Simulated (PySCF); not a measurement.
# C₅H₆F₂: core binding energies at several levels of theory, part 3 of 4

PySCF 2.14.0. Atoms count from 0. The steps go on from the part before.

### 8 Core holes by ΔSCF: SCAN, X2C

Job settings and geometry (Å):

```
{"job": {"kind": "xps", "basis": "pcX-1"}, "charge": 0, "multiplicity": 1}
F      0.194219    -1.176322    -2.018268
C      0.973389    -0.357493    -1.234837
C      0.287594    -0.075902     0.051906
C      0.066895     1.219858     0.763806
C     -1.105799     0.406502     0.328170
C     -0.654305    -0.908102     0.818057
F     -0.476047    -1.128912     2.153767
H      1.942872    -0.858775    -1.073102
H      1.157460     0.586250    -1.777492
H      0.311925     1.290473     1.829302
H      0.271414     2.129947     0.187319
H     -1.907424     0.658669    -0.365913
H     -1.050507    -1.801816     0.323809
```

Method: delta-SCF UKS SCAN, pcX-1 on the ionised atom, pcseg-1 elsewhere, spin-free X2C.

Output:

```text
ground state, core basis on atom 0 (F), 138 functions
  cycle   1  E = -393.68459335  |g| = 6.73e-01
  cycle   2  E = -393.58701037  |g| = 1.07e+00
  cycle   3  E = -393.75500826  |g| = 1.06e-01
  cycle   4  E = -393.75699172  |g| = 4.87e-02
  cycle   5  E = -393.75755285  |g| = 9.67e-03
  cycle   6  E = -393.75757087  |g| = 4.52e-03
  cycle   7  E = -393.75757595  |g| = 1.11e-03
  cycle   8  E = -393.75757448  |g| = 4.87e-04
  E(ground) = -393.76237718 Eh
hole in F 1s of atom 0
  cycle   1  E = -367.42172051  |g| = 2.57e+00
  cycle   2  E = -366.70330471  |g| = 2.36e+00
  cycle   3  E = -368.00134763  |g| = 7.54e-01
  cycle   4  E = -368.22212428  |g| = 3.82e-01
  cycle   5  E = -368.28859957  |g| = 1.10e-01
  cycle   6  E = -368.29337447  |g| = 5.40e-02
  cycle   7  E = -368.29477258  |g| = 6.20e-03
  cycle   8  E = -368.29478557  |g| = 3.09e-03
  cycle   9  E = -368.29479139  |g| = 7.36e-04
  cycle  10  E = -368.29479073  |g| = 2.93e-04
  E(ion) = -368.30571021 Eh   <S^2> = 0.7565   hole on atom = 1.000   binding energy = 692.711 eV
ground state, core basis on atom 1 (C), 138 functions
  cycle   1  E = -393.75974749  |g| = 3.90e-02
  cycle   2  E = -393.75960254  |g| = 4.55e-02
  cycle   3  E = -393.76000641  |g| = 6.09e-03
  cycle   4  E = -393.76001390  |g| = 4.01e-03
  cycle   5  E = -393.76001651  |g| = 5.10e-04
  cycle   6  E = -393.76001683  |g| = 1.79e-04
  E(ground) = -393.76314745 Eh
hole in C 1s of atom 1
  cycle   1  E = -382.42474635  |g| = 1.50e+00
  cycle   2  E = -379.27747696  |g| = 2.74e+00
  cycle   3  E = -382.59986355  |g| = 9.61e-01
  cycle   4  E = -382.91817312  |g| = 3.88e-01
  cycle   5  E = -382.96428432  |g| = 1.49e-01
  cycle   6  E = -382.97080161  |g| = 5.67e-02
  cycle   7  E = -382.97202722  |g| = 1.44e-02
  cycle   8  E = -382.97212065  |g| = 6.87e-03
  cycle   9  E = -382.97215217  |g| = 2.15e-03
  cycle  10  E = -382.97215611  |g| = 1.48e-03
  cycle  11  E = -382.97215649  |g| = 7.54e-04
  cycle  12  E = -382.97215688  |g| = 2.63e-04
  E(ion) = -382.97658599 Eh   <S^2> = 0.7722   hole on atom = 1.000   binding energy = 293.517 eV
ground state, core basis on atom 2 (C), 138 functions
  cycle   1  E = -393.76137896  |g| = 4.48e-02
  cycle   2  E = -393.76109257  |g| = 5.61e-02
  cycle   3  E = -393.76177705  |g| = 7.70e-03
  cycle   4  E = -393.76178465  |g| = 4.17e-03
  cycle   5  E = -393.76178831  |g| = 8.15e-04
  cycle   6  E = -393.76178813  |g| = 2.31e-04
  E(ground) = -393.76566712 Eh
hole in C 1s of atom 2
  cycle   1  E = -382.48241731  |g| = 1.53e+00
  cycle   2  E = -381.28255600  |g| = 2.19e+00
  cycle   3  E = -382.95627579  |g| = 5.06e-01
  cycle   4  E = -383.02377667  |g| = 3.06e-01
  cycle   5  E = -383.05350886  |g| = 7.78e-02
  cycle   6  E = -383.05557529  |g| = 2.18e-02
  cycle   7  E = -383.05580641  |g| = 6.59e-03
  cycle   8  E = -383.05583845  |g| = 3.49e-03
  cycle   9  E = -383.05584748  |g| = 2.10e-03
  cycle  10  E = -383.05585106  |g| = 9.58e-04
  cycle  11  E = -383.05585103  |g| = 4.47e-04
  E(ion) = -383.05907928 Eh   <S^2> = 0.7743   hole on atom = 1.000   binding energy = 291.341 eV
ground state, core basis on atom 3 (C), 138 functions
  cycle   1  E = -393.76007455  |g| = 3.99e-02
  cycle   2  E = -393.75962568  |g| = 5.68e-02
  cycle   3  E = -393.76039464  |g| = 6.40e-03
  cycle   4  E = -393.76039909  |g| = 4.83e-03
  cycle   5  E = -393.76040495  |g| = 7.59e-04
  cycle   6  E = -393.76040386  |g| = 1.85e-04
  E(ground) = -393.76392497 Eh
hole in C 1s of atom 3
  cycle   1  E = -382.48509463  |g| = 1.51e+00
  cycle   2  E = -381.70113751  |g| = 1.89e+00
  cycle   3  E = -382.98390935  |g| = 3.95e-01
  cycle   4  E = -383.03219987  |g| = 2.06e-01
  cycle   5  E = -383.04595270  |g| = 6.94e-02
  cycle   6  E = -383.04745682  |g| = 2.22e-02
  cycle   7  E = -383.04768834  |g| = 5.10e-03
  cycle   8  E = -383.04770159  |g| = 3.60e-03
  cycle   9  E = -383.04770927  |g| = 1.23e-03
  cycle  10  E = -383.04771009  |g| = 5.88e-04
  cycle  11  E = -383.04771080  |g| = 2.23e-04
  E(ion) = -383.05077646 Eh   <S^2> = 0.7694   hole on atom = 1.000   binding energy = 291.520 eV
ground state, core basis on atom 4 (C), 138 functions
  cycle   1  E = -393.76091367  |g| = 4.60e-02
  cycle   2  E = -393.76032791  |g| = 6.50e-02
  cycle   3  E = -393.76136369  |g| = 7.21e-03
  cycle   4  E = -393.76137198  |g| = 5.22e-03
  cycle   5  E = -393.76137931  |g| = 7.14e-04
  cycle   6  E = -393.76137813  |g| = 2.16e-04
  E(ground) = -393.76515646 Eh
hole in C 1s of atom 4
  cycle   1  E = -382.48648981  |g| = 1.52e+00
  cycle   2  E = -381.42692503  |g| = 2.08e+00
  cycle   3  E = -382.97068721  |g| = 4.71e-01
  cycle   4  E = -383.03235784  |g| = 2.85e-01
  cycle   5  E = -383.05723760  |g| = 8.21e-02
  cycle   6  E = -383.05952017  |g| = 2.16e-02
  cycle   7  E = -383.05973791  |g| = 6.80e-03
  cycle   8  E = -383.05976531  |g| = 3.67e-03
  cycle   9  E = -383.05977470  |g| = 1.76e-03
  cycle  10  E = -383.05977699  |g| = 1.10e-03
  cycle  11  E = -383.05977763  |g| = 3.88e-04
  E(ion) = -383.06335101 Eh   <S^2> = 0.7731   hole on atom = 1.000   binding energy = 291.211 eV
ground state, core basis on atom 5 (C), 138 functions
  cycle   1  E = -393.76046107  |g| = 4.26e-02
  cycle   2  E = -393.75993214  |g| = 6.23e-02
  cycle   3  E = -393.76082131  |g| = 5.99e-03
  cycle   4  E = -393.76082419  |g| = 4.79e-03
  cycle   5  E = -393.76082968  |g| = 6.58e-04
  cycle   6  E = -393.76083108  |g| = 2.35e-04
  E(ground) = -393.76324364 Eh
hole in C 1s of atom 5
  cycle   1  E = -382.42514267  |g| = 1.51e+00
  cycle   2  E = -380.39138118  |g| = 2.47e+00
  cycle   3  E = -382.81201251  |g| = 6.39e-01
  cycle   4  E = -382.91973670  |g| = 4.29e-01
  cycle   5  E = -382.97760322  |g| = 1.15e-01
  cycle   6  E = -382.98178895  |g| = 4.07e-02
  cycle   7  E = -382.98239014  |g| = 1.19e-02
  cycle   8  E = -382.98244391  |g| = 5.25e-03
  cycle   9  E = -382.98246177  |g| = 1.80e-03
  cycle  10  E = -382.98246363  |g| = 1.40e-03
  cycle  11  E = -382.98246386  |g| = 5.43e-04
  cycle  12  E = -382.98246480  |g| = 2.18e-04
  E(ion) = -382.98543835 Eh   <S^2> = 0.7718   hole on atom = 1.000   binding energy = 293.279 eV
ground state, core basis on atom 6 (F), 138 functions
  cycle   1  E = -393.75715348  |g| = 4.41e-02
  cycle   2  E = -393.75689572  |g| = 4.72e-02
  cycle   3  E = -393.75738842  |g| = 1.18e-02
  cycle   4  E = -393.75741196  |g| = 4.75e-03
  cycle   5  E = -393.75741688  |g| = 7.94e-04
  cycle   6  E = -393.75741621  |g| = 1.86e-04
  E(ground) = -393.76290110 Eh
hole in F 1s of atom 6
  cycle   1  E = -367.43065008  |g| = 2.57e+00
  cycle   2  E = -366.94363497  |g| = 2.31e+00
  cycle   3  E = -368.08066543  |g| = 6.83e-01
  cycle   4  E = -368.22810544  |g| = 4.09e-01
  cycle   5  E = -368.30904838  |g| = 5.35e-02
  cycle   6  E = -368.30963664  |g| = 3.98e-02
  cycle   7  E = -368.31017274  |g| = 4.86e-03
  cycle   8  E = -368.31017669  |g| = 3.04e-03
  cycle   9  E = -368.31018138  |g| = 6.67e-04
  cycle  10  E = -368.31018146  |g| = 3.04e-04
  E(ion) = -368.32131203 Eh   <S^2> = 0.7572   hole on atom = 1.000   binding energy = 692.301 eV
```

Wall time 50 s (1 thread of Arm Neoverse V1, shared host); peak memory 0.63 GiB.

The holes in one table. −ε is the ground-state orbital energy:

```csv
hole,stands for,environment,ΔSCF (eV),−ε (eV),⟨S²⟩
F1s on F0,F0,fluorine on an sp3 carbon,692.71,666.1,0.757
C1s on C1,C1,sp3 CH2 bonded to F,293.52,276.1,0.772
C1s on C2,C2,three-membered-ring carbon,291.34,274.6,0.774
C1s on C3,C3,three-membered-ring carbon,291.52,274.5,0.769
C1s on C4,C4,three-membered-ring carbon,291.21,274.4,0.773
C1s on C5,C5,three-membered-ring carbon bearing a halogen,293.28,276.1,0.772
F1s on F6,F6,fluorine on an sp3 carbon,692.30,665.9,0.757
```

### 9 Core holes by ΔSCF: SCAN, X2C

The job, as its differences from that of step 8:

```diff
@@ -1,2 +1,2 @@
-{"job": {"kind": "xps", "basis": "pcX-1"}, "charge": 0, "multiplicity": 1}
+{"job": {"kind": "xps", "basis": "def2-TZVP"}, "charge": 0, "multiplicity": 1}
 F      0.194219    -1.176322    -2.018268
```

Level: delta-SCF UKS SCAN, def2-TZVP on the ionised atom, pcseg-1 elsewhere, spin-free X2C.

Output:

```text
ground state, core basis on atom 0 (F), 145 functions
  cycle   1  E = -393.74525329  |g| = 6.65e-01
  cycle   2  E = -393.63435386  |g| = 1.10e+00
  cycle   3  E = -393.81667730  |g| = 1.09e-01
  cycle   4  E = -393.81878012  |g| = 4.85e-02
  cycle   5  E = -393.81932924  |g| = 9.21e-03
  cycle   6  E = -393.81934246  |g| = 4.52e-03
  cycle   7  E = -393.81934935  |g| = 1.11e-03
  cycle   8  E = -393.81934958  |g| = 5.15e-04
  cycle   9  E = -393.81934925  |g| = 8.73e-05
  E(ground) = -393.82418950 Eh
hole in F 1s of atom 0
  cycle   1  E = -367.46889684  |g| = 2.46e+00
  cycle   2  E = -366.76044301  |g| = 2.15e+00
  cycle   3  E = -368.00285134  |g| = 8.00e-01
  cycle   4  E = -368.27593273  |g| = 3.49e-01
  cycle   5  E = -368.32563806  |g| = 1.21e-01
  cycle   6  E = -368.33167553  |g| = 5.47e-02
  cycle   7  E = -368.33309155  |g| = 6.18e-03
  cycle   8  E = -368.33310530  |g| = 3.17e-03
  cycle   9  E = -368.33310968  |g| = 7.86e-04
  cycle  10  E = -368.33311055  |g| = 2.90e-04
  E(ion) = -368.34481146 Eh   <S^2> = 0.7563   hole on atom = 1.000   binding energy = 693.329 eV
ground state, core basis on atom 1 (C), 145 functions
  cycle   1  E = -393.78146712  |g| = 7.15e-02
  cycle   2  E = -393.77990552  |g| = 1.21e-01
  cycle   3  E = -393.78220787  |g| = 7.80e-03
  cycle   4  E = -393.78222283  |g| = 2.76e-03
  cycle   5  E = -393.78222407  |g| = 9.73e-04
  cycle   6  E = -393.78222321  |g| = 1.97e-04
  E(ground) = -393.78581043 Eh
hole in C 1s of atom 1
  cycle   1  E = -382.44686008  |g| = 1.47e+00
  cycle   2  E = -379.30943300  |g| = 2.62e+00
  cycle   3  E = -382.57906556  |g| = 9.91e-01
  cycle   4  E = -382.91913358  |g| = 4.05e-01
  cycle   5  E = -382.97233578  |g| = 1.61e-01
  cycle   6  E = -382.97978184  |g| = 6.59e-02
  cycle   7  E = -382.98138040  |g| = 1.81e-02
  cycle   8  E = -382.98153146  |g| = 6.14e-03
  cycle   9  E = -382.98155785  |g| = 2.28e-03
  cycle  10  E = -382.98156098  |g| = 1.72e-03
  cycle  11  E = -382.98156408  |g| = 7.79e-04
  cycle  12  E = -382.98156380  |g| = 2.61e-04
  E(ion) = -382.98605803 Eh   <S^2> = 0.7709   hole on atom = 1.000   binding energy = 293.876 eV
ground state, core basis on atom 2 (C), 145 functions
  cycle   1  E = -393.78324605  |g| = 2.47e-02
  cycle   2  E = -393.78324400  |g| = 2.54e-02
  cycle   3  E = -393.78339197  |g| = 5.42e-03
  cycle   4  E = -393.78339646  |g| = 2.49e-03
  cycle   5  E = -393.78339578  |g| = 3.65e-04
  E(ground) = -393.78795763 Eh
hole in C 1s of atom 2
  cycle   1  E = -382.50317545  |g| = 1.49e+00
  cycle   2  E = -381.31205095  |g| = 2.08e+00
  cycle   3  E = -382.93941800  |g| = 5.51e-01
  cycle   4  E = -383.03286484  |g| = 2.96e-01
  cycle   5  E = -383.06094329  |g| = 7.33e-02
  cycle   6  E = -383.06281925  |g| = 2.31e-02
  cycle   7  E = -383.06308367  |g| = 6.90e-03
  cycle   8  E = -383.06312024  |g| = 3.65e-03
  cycle   9  E = -383.06313152  |g| = 2.39e-03
  cycle  10  E = -383.06313585  |g| = 9.62e-04
  cycle  11  E = -383.06313548  |g| = 5.33e-04
  cycle  12  E = -383.06313695  |g| = 1.39e-04
  E(ion) = -383.06650380 Eh   <S^2> = 0.7743   hole on atom = 1.000   binding energy = 291.746 eV
ground state, core basis on atom 3 (C), 145 functions
  cycle   1  E = -393.78076585  |g| = 1.80e-02
  cycle   2  E = -393.78072458  |g| = 2.17e-02
  cycle   3  E = -393.78083444  |g| = 3.52e-03
  cycle   4  E = -393.78083627  |g| = 1.95e-03
  cycle   5  E = -393.78083696  |g| = 4.61e-04
  E(ground) = -393.78503828 Eh
hole in C 1s of atom 3
  cycle   1  E = -382.50566392  |g| = 1.47e+00
  cycle   2  E = -381.74205254  |g| = 1.77e+00
  cycle   3  E = -382.97081034  |g| = 4.39e-01
  cycle   4  E = -383.03997592  |g| = 2.02e-01
  cycle   5  E = -383.05337232  |g| = 6.58e-02
  cycle   6  E = -383.05473669  |g| = 2.30e-02
  cycle   7  E = -383.05498452  |g| = 5.30e-03
  cycle   8  E = -383.05499885  |g| = 3.56e-03
  cycle   9  E = -383.05500773  |g| = 1.37e-03
  cycle  10  E = -383.05500784  |g| = 5.36e-04
  cycle  11  E = -383.05500970  |g| = 2.45e-04
  E(ion) = -383.05823356 Eh   <S^2> = 0.7683   hole on atom = 1.000   binding energy = 291.891 eV
ground state, core basis on atom 4 (C), 145 functions
  cycle   1  E = -393.78245961  |g| = 2.13e-02
  cycle   2  E = -393.78237094  |g| = 2.81e-02
  cycle   3  E = -393.78256571  |g| = 4.22e-03
  cycle   4  E = -393.78256843  |g| = 2.23e-03
  cycle   5  E = -393.78257021  |g| = 5.79e-04
  cycle   6  E = -393.78256998  |g| = 1.09e-04
  E(ground) = -393.78700160 Eh
hole in C 1s of atom 4
  cycle   1  E = -382.50710261  |g| = 1.48e+00
  cycle   2  E = -381.46518620  |g| = 1.95e+00
  cycle   3  E = -382.95189472  |g| = 5.21e-01
  cycle   4  E = -383.04133582  |g| = 2.73e-01
  cycle   5  E = -383.06420849  |g| = 7.96e-02
  cycle   6  E = -383.06637072  |g| = 2.34e-02
  cycle   7  E = -383.06662619  |g| = 7.17e-03
  cycle   8  E = -383.06665802  |g| = 3.81e-03
  cycle   9  E = -383.06667109  |g| = 2.03e-03
  cycle  10  E = -383.06667445  |g| = 1.14e-03
  cycle  11  E = -383.06667450  |g| = 4.98e-04
  E(ion) = -383.07038330 Eh   <S^2> = 0.7728   hole on atom = 1.000   binding energy = 291.614 eV
ground state, core basis on atom 5 (C), 145 functions
  cycle   1  E = -393.78515149  |g| = 2.27e-02
  cycle   2  E = -393.78500874  |g| = 3.37e-02
  cycle   3  E = -393.78525648  |g| = 4.76e-03
  cycle   4  E = -393.78526125  |g| = 1.96e-03
  cycle   5  E = -393.78526234  |g| = 5.17e-04
  cycle   6  E = -393.78526225  |g| = 1.30e-04
  E(ground) = -393.78827118 Eh
hole in C 1s of atom 5
  cycle   1  E = -382.45064267  |g| = 1.48e+00
  cycle   2  E = -380.46360225  |g| = 2.35e+00
  cycle   3  E = -382.80744882  |g| = 6.59e-01
  cycle   4  E = -382.93067488  |g| = 4.33e-01
  cycle   5  E = -382.99002189  |g| = 1.13e-01
  cycle   6  E = -382.99398526  |g| = 4.29e-02
  cycle   7  E = -382.99464918  |g| = 1.26e-02
  cycle   8  E = -382.99470931  |g| = 4.77e-03
  cycle   9  E = -382.99472475  |g| = 1.83e-03
  cycle  10  E = -382.99472591  |g| = 1.40e-03
  cycle  11  E = -382.99472872  |g| = 5.64e-04
  cycle  12  E = -382.99472899  |g| = 2.06e-04
  E(ion) = -382.99779045 Eh   <S^2> = 0.7706   hole on atom = 1.000   binding energy = 293.624 eV
ground state, core basis on atom 6 (F), 145 functions
  cycle   1  E = -393.81938624  |g| = 5.47e-02
  cycle   2  E = -393.81873775  |g| = 7.96e-02
  cycle   3  E = -393.81968999  |g| = 1.17e-02
  cycle   4  E = -393.81970929  |g| = 3.93e-03
  cycle   5  E = -393.81971245  |g| = 5.41e-04
  cycle   6  E = -393.81971251  |g| = 1.73e-04
  E(ground) = -393.82481071 Eh
hole in F 1s of atom 6
  cycle   1  E = -367.48119714  |g| = 2.46e+00
  cycle   2  E = -367.02170869  |g| = 2.08e+00
  cycle   3  E = -368.09192589  |g| = 7.24e-01
  cycle   4  E = -368.28423980  |g| = 3.70e-01
  cycle   5  E = -368.34896921  |g| = 6.10e-02
  cycle   6  E = -368.34988155  |g| = 4.02e-02
  cycle   7  E = -368.35042298  |g| = 4.88e-03
  cycle   8  E = -368.35042639  |g| = 3.11e-03
  cycle   9  E = -368.35043163  |g| = 7.00e-04
  cycle  10  E = -368.35043190  |g| = 3.13e-04
  E(ion) = -368.36150507 Eh   <S^2> = 0.7570   hole on atom = 1.000   binding energy = 692.892 eV
```

Wall time 58 s (1 thread of Arm Neoverse V1, shared host); peak memory 0.63 GiB.

Binding energies by hole, beside the orbital energy of the ground state; the difference holds orbital relaxation and, for a density functional, its self-interaction error:

```csv
hole,stands for,environment,ΔSCF (eV),−ε (eV),⟨S²⟩
F1s on F0,F0,fluorine on an sp3 carbon,693.33,666.7,0.756
C1s on C1,C1,sp3 CH2 bonded to F,293.88,276.1,0.771
C1s on C2,C2,three-membered-ring carbon,291.75,274.6,0.774
C1s on C3,C3,three-membered-ring carbon,291.89,274.4,0.768
C1s on C4,C4,three-membered-ring carbon,291.61,274.4,0.773
C1s on C5,C5,three-membered-ring carbon bearing a halogen,293.62,276.1,0.771
F1s on F6,F6,fluorine on an sp3 carbon,692.89,666.4,0.757
```

[end of part 3 of 4]
